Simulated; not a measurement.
# B2C3: the cost of one run

Program: an electronic-structure code. Level of theory: DFT PBE, scalar-relativistic, plane waves, PAW. These are calculated values, not measurements.

### 1 The system as given

Symmetry: P4/mbm, No. 127, tetragonal system. Conventional cell: a = 5.638 Å, b = 5.638 Å, c = 2.979 Å, α = 90.00°, β = 90.00°, γ = 90.00°. Around B (site symmetry m2m) lie 1 B at 1.75 Å. C (site symmetry 4/m) has 4 B at 2.28 Å and 8 C at 2.57 Å in its first shell of neighbours. C (site symmetry m2m) is surrounded by 6 B at 2.20 to 2.30 Å.

Structure file:

```cif
data_structure
_symmetry_space_group_name_H-M 'P4/mbm'
_symmetry_Int_Tables_number 127
_cell_length_a 5.6379
_cell_length_b 5.6379
_cell_length_c 2.9789
_cell_angle_alpha 90.000
_cell_angle_beta 90.000
_cell_angle_gamma 90.000
_cell_volume 94.69
loop_
_atom_site_label
_atom_site_type_symbol
_atom_site_symmetry_multiplicity
_atom_site_Wyckoff_symbol
_atom_site_fract_x
_atom_site_fract_y
_atom_site_fract_z
_atom_site_occupancy
B1 B 4 g 0.89000 0.39000 0.00000 1
C1 C 2 a 0.50000 0.50000 0.00000 1
C2 C 4 h 0.67000 0.17000 0.50000 1
```

Recipe of the guess: species swapped into a database cell of V3B2 (P4/mbm, No. 127), with C on the V sites. The dimensions are guesses.

### 2 Probe: one point on a coarse mesh

The input, input.yaml:

```yaml
crystal:
  lattice:
    - [5.63788283, 0.0, 0.0]
    - [0.0, 5.63788283, 0.0]
    - [0.0, 0.0, 2.9788745]
  atoms:
    - { symbol: B, position: [0.88999999, 0.38999999, 0.0] }
    - { symbol: B, position: [0.61000001, 0.88999999, 0.0] }
    - { symbol: B, position: [0.11000001, 0.61000001, 0.0] }
    - { symbol: B, position: [0.38999999, 0.11000001, 0.0] }
    - { symbol: C, position: [0.5, 0.5, 0.0] }
    - { symbol: C, position: [0.0, 0.0, 0.0] }
    - { symbol: C, position: [0.67000002, 0.17000002, 0.5] }
    - { symbol: C, position: [0.82999998, 0.67000002, 0.5] }
    - { symbol: C, position: [0.32999998, 0.82999998, 0.5] }
    - { symbol: C, position: [0.17000002, 0.32999998, 0.5] }
basis:
  ecutwfc: 420
kpoints:
  mp_grid: { grid: [4, 4, 6] }
hamiltonian:
  xc: pbe
scf:
  occupations: { method: gaussian, width: 0.1 }
  lower_state_search: "off"
output:
  forces: true
  stress: true
  eigenvalues: true
```

On the command line:

```console
$ dft run input.yaml --threads 1 --pin off --max-ram 2560MiB --backend cpu --events-out ev --progress --plain --runs-dir out
```

**Question.** How long does this run take on 1 thread of Intel Xeon at 2.50GHz (Skylake/Cascade Lake), shared host, and how much memory does it need?

About 6.6 s, with a peak of 0.36 GiB.
